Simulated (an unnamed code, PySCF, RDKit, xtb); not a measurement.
# Solving CH2LiSn, step by step, part 2 of 2

Task: start from the formula CH2LiSn (odd number of electrons), draw up candidate structures, narrow them down in stages, and characterise the one that lies lowest at 1000 K.

xtb, the unnamed code and PySCF; isolated molecules. Earlier steps stand in the parts before.

## (12) Density, orbitals and dipole (PBE0/def2-TZVPD)

input.yaml

```yaml
crystal:
  periodic: [false, false, false]
  atoms:
    - {symbol: C, position_ang: [0.004652, -0.278140, 0.393726]}
    - {symbol: Li, position_ang: [1.606949, -0.785488, -0.699987]}
    - {symbol: Sn, position_ang: [-0.818504, -2.014460, -0.417308]}
    - {symbol: H, position_ang: [-0.276681, 0.026610, 1.411855]}
    - {symbol: H, position_ang: [0.324853, 0.620129, -0.181936]}
basis:
  gaussian: {orbitals: def2-TZVPD}
magnetization: {spin_polarized: true, initial_magnetization: 1}
hamiltonian: {xc: pbe0}
output: {forces: true, orbitals: {seedname: orbitals}}
```

Command:

```sh
$ dft run input.yaml --threads 1 --pin off --max-ram 2610MiB --events-out events.jsonl --progress --plain --runs-dir runs
```

Standard output (excerpt; [...] marks lines left out):

```text
Warning: RAYON_NUM_THREADS=1 ignored (pool sized by the plan → 1); use --threads N
Functional definition: PBE0
  name "PBE0"
[...]
929 factors; their error is unknown
[...]
mean field -7103.21627438 eV, -261.0383833505 hartree, gradient 3.4e-5 eV, S^2 0.761663; 4 other end points of the search recorded, 0 dependent functions left out
[...]
reference -7103.21631732 eV, -261.0383849285 hartree; 17, 16 occupied and 111, 112 virtual orbitals, 929 factors
Total energy: -7103.21631732 eV, -261.0383849285 hartree
Atom 0 at     0.004652    -0.278140     0.393726 Å, force    -0.125134     0.112705     0.090938 eV/Å
Atom 1 at     1.606949    -0.785488    -0.699987 Å, force     0.002105    -0.017232     0.001488 eV/Å
Atom 2 at    -0.818504    -2.014460    -0.417308 Å, force     0.100084     0.184688     0.081202 eV/Å
Atom 3 at    -0.276681     0.026610     1.411855 Å, force     0.105087    -0.087675    -0.317280 eV/Å
Atom 4 at     0.324853     0.620129    -0.181936 Å, force    -0.082143    -0.192486     0.143652 eV/Å
Dipole moment:     0.866940     0.281588    -0.285852 e Å
```

Run time: 11 s. Hardware: 1 thread of Arm Neoverse V1, shared host.

## (13) Frequencies after a tight-binding relaxation (GFN2-xTB)

start.xyz

```xyz
5
c512
C      0.004652    -0.278140     0.393726
Li     1.606949    -0.785488    -0.699987
Sn    -0.818504    -2.014460    -0.417308
H     -0.276681     0.026610     1.411855
H      0.324853     0.620129    -0.181936
```

Command:

```sh
$ xtb start.xyz --gfn 2 --ohess tight --uhf 1
```

Standard output (excerpt; [...] marks lines left out):

```text
* xtb version 6.7.1
[...]
          :  # basis functions                  20          :
[...]
          :  # electrons                        11          :
[...]
          :  Hamiltonian                  GFN2-xTB          :
[...]
          :  net charge                          0          :
          :  unpaired electrons                  1          :
[...]
   *** convergence criteria satisfied after 15 iterations ***
[...]
   *** GEOMETRY OPTIMIZATION CONVERGED AFTER 9 ITERATIONS ***
[...]
   *** convergence criteria satisfied after 3 iterations ***
[...]
         ::                     SUMMARY                     ::
         :::::::::::::::::::::::::::::::::::::::::::::::::::::
         :: total energy              -5.438274783445 Eh    ::
         :: gradient norm              0.000361244183 Eh/a0 ::
         :: HOMO-LUMO gap              1.118739329142 eV    ::
         ::.................................................::
         :: SCC energy                -5.486568268445 Eh    ::
         :: -> isotropic ES            0.023467599854 Eh    ::
         :: -> anisotropic ES          0.001641652446 Eh    ::
         :: -> anisotropic XC          0.001172469224 Eh    ::
         :: -> dispersion             -0.002245401167 Eh    ::
         :: repulsion energy           0.048293484999 Eh    ::
         :: add. restraining           0.000000000000 Eh    ::
         :: total charge               0.000000000000 e     ::
         :::::::::::::::::::::::::::::::::::::::::::::::::::::
[...]
         6        1.0000           -0.2570847              -6.9956 (HOMO)
         7                         -0.2159717              -5.8769 (LUMO)
[...]
     #   Z          covCN         q      C6AA      α(0)
     1   6          3.437    -0.244    28.806     8.163
     2   3          1.756     0.355    37.310    18.474
     3  50          1.714    -0.067   482.049    47.195
     4   1          0.925    -0.015     3.324     2.851
     5   1          1.157    -0.029     3.586     2.957
[...]
          | TOTAL ENERGY               -5.438274783420 Eh   |
          | TOTAL ENTHALPY             -5.410009589133 Eh   |
          | TOTAL FREE ENERGY          -5.443441784331 Eh   |
          | GRADIENT NORM               0.000361237286 Eh/α |
[...]
```

## (14) Electronic excitations (TD-PBE0/def2-SVPD)

job.py

```python
from pyscf import gto, dft, tdscf

molecule = gto.M(
    atom=[
    ('C', (0.004652, -0.278140, 0.393726)),
    ('Li', (1.606949, -0.785488, -0.699987)),
    ('Sn', (-0.818504, -2.014460, -0.417308)),
    ('H', (-0.276681, 0.026610, 1.411855)),
    ('H', (0.324853, 0.620129, -0.181936)),
],
    max_memory=1860,
    spin=1,
    ecp={'Sn': 'def2-svp'},
    verbose=3,
    basis='def2-svpd',
)

myscf = dft.UKS(molecule, xc='pbe0')
myscf = myscf.density_fit(auxbasis='def2-universal-jkfit')
myscf.grids.level = 2
myscf.max_cycle = 100
myscf.kernel()
if not myscf.converged:
    myscf = myscf.newton().run(myscf.mo_coeff, myscf.mo_occ)

energy = myscf.e_tot
print('Final energy', energy)

td = myscf.TDA()
td.nstates = 5
td.kernel()
td.analyze()
roots = td.e * 27.211386
osc = td.oscillator_strength()
print('state   eV      nm      f')
for i, (w, f) in enumerate(zip(roots, osc), 1):
    print('%3d %9.4f %8.1f %9.5f' % (i, w, 1239.842 / w, f))
```

Command:

```sh
$ OMP_NUM_THREADS=1 python job.py
```

Standard output:

```text
WARN: HOMO -0.737797207932282 >= LUMO -0.737797207932285

converged SCF energy = -260.985284201121  <S^2> = 0.7618321  2S+1 = 2.0117973
Final energy -260.9852842011205
Excitation energies (eV)
[1.24091069 1.85754874 1.99038446 2.51413884 3.08538838]

** Excitation energies and oscillator strengths **
state   eV      nm      f
  1    1.2409    999.1   0.00441
  2    1.8575    667.5   0.05061
  3    1.9904    622.9   0.00040
  4    2.5141    493.1   0.00508
  5    3.0854    401.8   0.01632
```

The roots found:

| excited state | energy (eV) | strength |
| --- | --- | --- |
| 1 | 1.241 | 0.0044 |
| 2 | 1.858 | 0.0506 |
| 3 | 1.990 | 0.0004 |
| 4 | 2.514 | 0.0051 |
| 5 | 3.085 | 0.0163 |

## (15) The cation at the same geometry (PBE0/def2-TZVPD)

input.yaml: that of step 12 with these lines changed.

```diff
@@ -9,5 +9,6 @@
 basis:
-  gaussian: {orbitals: def2-TZVPD}
-magnetization: {spin_polarized: true, initial_magnetization: 1}
-hamiltonian: {xc: pbe0}
-output: {forces: true, orbitals: {seedname: orbitals}}
+  gaussian:
+    orbitals: def2-TZVPD
+total_charge: 1
+hamiltonian:
+  xc: pbe0
```

Command:

```sh
$ dft run input.yaml --threads 1 --pin off --max-ram 2610MiB --events-out events.jsonl --progress --plain --runs-dir runs
```

Standard output:

```text
Warning: RAYON_NUM_THREADS=1 ignored (pool sized by the plan → 1); use --threads N
[... 2 set-up lines as earlier in the session ...]
  parameter a = 0.25
  parameter kappa = 0.804
  parameter beta = 0.06672455060314922
  exchange = (1 - a)*pbe_x(kappa = kappa, mu = beta*pi^2/3) + a*exact_x
  correlation = pbe_c(beta = beta)
929 factors; their error is unknown
mean field evaluation 1: about -7071.1136 eV, gradient 1.0e2 eV
mean field evaluation 2: about -6957.6879 eV, gradient 1.6e2 eV
mean field evaluation 4: about -7096.3533 eV, gradient 1.6e1 eV
mean field evaluation 8: about -7096.9927 eV, gradient 3.8e-1 eV
mean field evaluation 16: about -7097.0661 eV, gradient 3.8e-4 eV
mean field -7097.06611355 eV, -260.8123691089 hartree, gradient 2.7e-5 eV, S^2 0.000000; 0 other end points of the search recorded, 0 dependent functions left out
reference -7097.06614985 eV, -260.8123704427 hartree; 16, 16 occupied and 112, 112 virtual orbitals, 929 factors
Total energy: -7097.06614985 eV, -260.8123704427 hartree
```

Wall time 3.3 s (1 thread of Arm Neoverse V1, shared host).

Difference from the parent: 6.15 eV. Only this spin of the product was run; a higher spin can lie lower.

## (16) The anion at the same geometry (PBE0/def2-TZVPD)

input.yaml: that of step 15 with these lines changed.

```diff
@@ -9,6 +9,5 @@
 basis:
-  gaussian:
-    orbitals: def2-TZVPD
-total_charge: 1
-hamiltonian:
-  xc: pbe0
+  gaussian: {orbitals: def2-TZVPD}
+total_charge: -1
+scf: {lower_state_search: off}
+hamiltonian: {xc: {name: PBE0}}
```

Command:

```sh
$ dft run input.yaml --threads 1 --pin off --max-ram 2610MiB --events-out events.jsonl --progress --plain --runs-dir runs
```

Standard output (excerpt; [...] marks lines left out):

```text
Warning: RAYON_NUM_THREADS=1 ignored (pool sized by the plan → 1); use --threads N
[... 2 set-up lines as earlier in the session ...]
[...]
929 factors; their error is unknown
[...]
mean field -7103.66698887 eV, -261.0549468026 hartree, gradient 3.3e-6 eV, S^2 0.000000; 0 other end points of the search recorded, 0 dependent functions left out
reference -7103.66702238 eV, -261.0549480342 hartree; 17, 17 occupied and 111, 111 virtual orbitals, 929 factors
Total energy: -7103.66702238 eV, -261.0549480342 hartree
Checks for a lower state left out: stability, starts, cluster_reference, orbital_swaps, neighbouring_geometries, increment
```

Run time: 2.5 s. Hardware: 1 thread of Arm Neoverse V1, shared host.

Parent less the species with the added electron: 0.45 eV.

## (17) The quartet at the same geometry (PBE0/def2-TZVPD)

input.yaml

```yaml
basis:
  gaussian:
    orbitals: def2-TZVPD
crystal:
  periodic: [false, false, false]
  atoms:
    - symbol: C
      position_ang: [0.004652, -0.278140, 0.393726]
    - symbol: Li
      position_ang: [1.606949, -0.785488, -0.699987]
    - symbol: Sn
      position_ang: [-0.818504, -2.014460, -0.417308]
    - symbol: H
      position_ang: [-0.276681, 0.026610, 1.411855]
    - symbol: H
      position_ang: [0.324853, 0.620129, -0.181936]
hamiltonian:
  xc: pbe0
magnetization:
  spin_polarized: true
  initial_magnetization: 3
```

Command:

```sh
$ dft run input.yaml --threads 1 --pin off --max-ram 2610MiB --events-out events.jsonl --progress --plain --runs-dir runs
```

Standard output (excerpt; [...] marks lines left out):

```text
Warning: RAYON_NUM_THREADS=1 ignored (pool sized by the plan → 1); use --threads N
[... 7 set-up lines as earlier in the session ...]
929 factors; their error is unknown
mean field evaluation 1: about -7090.9118 eV, gradient 4.4e1 eV
mean field evaluation 2: about -7054.4885 eV, gradient 7.8e1 eV
mean field evaluation 4: about -7100.9815 eV, gradient 6.0e0 eV
mean field evaluation 8: about -7101.3465 eV, gradient 3.6e-1 eV
mean field evaluation 16: about -7101.4269 eV, gradient 5.0e-3 eV
mean field evaluation 32: about -7100.6395 eV, gradient 4.9e0 eV
mean field -7101.42689763 eV, -260.9726249678 hartree, gradient 3.0e-5 eV, S^2 3.756997; 5 other end points of the search recorded, 0 dependent functions left out
reference -7101.42694479 eV, -260.9726267010 hartree; 18, 15 occupied and 110, 113 virtual orbitals, 929 factors
Total energy: -7101.42694479 eV, -260.9726267010 hartree
```

Run time: 9.6 s. Hardware: 1 thread of Arm Neoverse V1, shared host.

It lies 1.79 eV above the doublet.

## (18) Stability of the SCF solution (PBE0/def2-SVP)

mol.xyz

```xyz
5

C      0.004652    -0.278140     0.393726
Li     1.606949    -0.785488    -0.699987
Sn    -0.818504    -2.014460    -0.417308
H     -0.276681     0.026610     1.411855
H      0.324853     0.620129    -0.181936
```

run.py

```python
# CH2LiSn
from pyscf import gto, dft

molecule = gto.M(
    atom='mol.xyz',
    spin=1,
    max_memory=1860,
    charge=0,
    verbose=3,
    basis='def2-svp',
    ecp={'Sn': 'def2-svp'},
)

mf = dft.UKS(molecule, xc='pbe0')
mf = mf.density_fit(auxbasis='def2-universal-jkfit')
mf.max_cycle = 100
mf.grids.level = 3
mf.kernel()
if not mf.converged:
    mf = mf.newton().run(mf.mo_coeff, mf.mo_occ)

energy = mf.e_tot
print(f'total energy: {energy:.8f} hartree')
mo_i, mo_e, stable_i, stable_e = mf.stability(internal=True, external=True, return_status=True)
print('stable: internal', stable_i, 'external', stable_e)
```

Command:

```sh
$ OMP_NUM_THREADS=1 python run.py
```

Standard output:

```text
WARN: HOMO -0.739050695373528 >= LUMO -0.739050695373528

converged SCF energy = -260.980816817017  <S^2> = 0.76184449  2S+1 = 2.0118096
total energy: -260.98081682 hartree
<class 'pyscf.df.df_jk.DFUKS'> wavefunction is stable in the internal stability analysis
<class 'pyscf.df.df_jk.DFUKS'> wavefunction is stable in the real -> complex stability analysis
<class 'pyscf.df.df_jk.DFUKS'> wavefunction has an UHF/UKS -> GHF/GKS instability
stable: internal True external False
```

The stability test raises a flag; for an open shell a flag towards a general spinor solution can be the free rotation of the spin.

## (19) Summary of results

What follows sums up all 2 parts.

| quantity | value |
| --- | --- |
| lowest structure found | [H]1[Li]2[Sn][CH]12 ‡, doublet, C1 |
| next finalist | [H]1[Li][CH][Sn]1 ‡, doublet, 25.2 kcal/mol higher in G |
| share at equilibrium, among the finalists | 100.0 % |
| funnel | 16 starts, 5 minima at GFN2-xTB, 4 screening runs, 3 relaxed, 3 ranked |
| harmonic wavenumbers, lowest and highest (PBE0-D3(BJ)/def2-SVP) | 185 and 3170 cm⁻¹ |
| rotational constants, same geometry | 0.8181, 0.1964, 0.1611 cm⁻¹ |
| dipole moment (PBE0/def2-TZVPD) | 4.59 D |
| HOMO energy (highest over α and β) (PBE0/def2-TZVPD) | -4.29 eV |
| LUMO energy (lowest over α and β) (PBE0/def2-TZVPD) | -1.71 eV |
| lowest excitation (TD-PBE0/def2-SVPD) | 1.24 eV (f = 0.004) |
| strongest of the states computed, same level | 1.86 eV (f = 0.051) |
| vertical ionisation energy (to the singlet cation) | 6.15 eV |
| vertical electron affinity | 0.45 eV |
| vertical quartet less doublet | +1.79 eV |

What this shows: The lowest structure found is `[H]1[Li]2[Sn][CH]12` ‡. The margin of 25.2 kcal/mol over the next finalist is beyond the usual error of the last level; it says nothing of structures that weren't ranked. PBE0-D3(BJ)/def2-SVP, HF/def2-TZVP and MP2/def2-TZVP already put its bonding pattern lowest among the structures in one piece. A large T1 diagnostic among the finalists warns that one reference determinant may not suffice. It concerns: the winner; the finalist [H]1[Li][CH][Sn]1 ‡ (doublet). Spin-orbit coupling, which matters for elements this heavy, is left out. The stability test raises a flag; for an open shell a flag towards a general spinor solution can be the free rotation of the spin. The search is not exhaustive (a finite list of starts, one conformer a finalist), so a lower isomer can't be ruled out.

‡ marks the bonded skeleton alone, with all bonds drawn single: no Lewis structure was assigned that passes a check against the bond lengths.
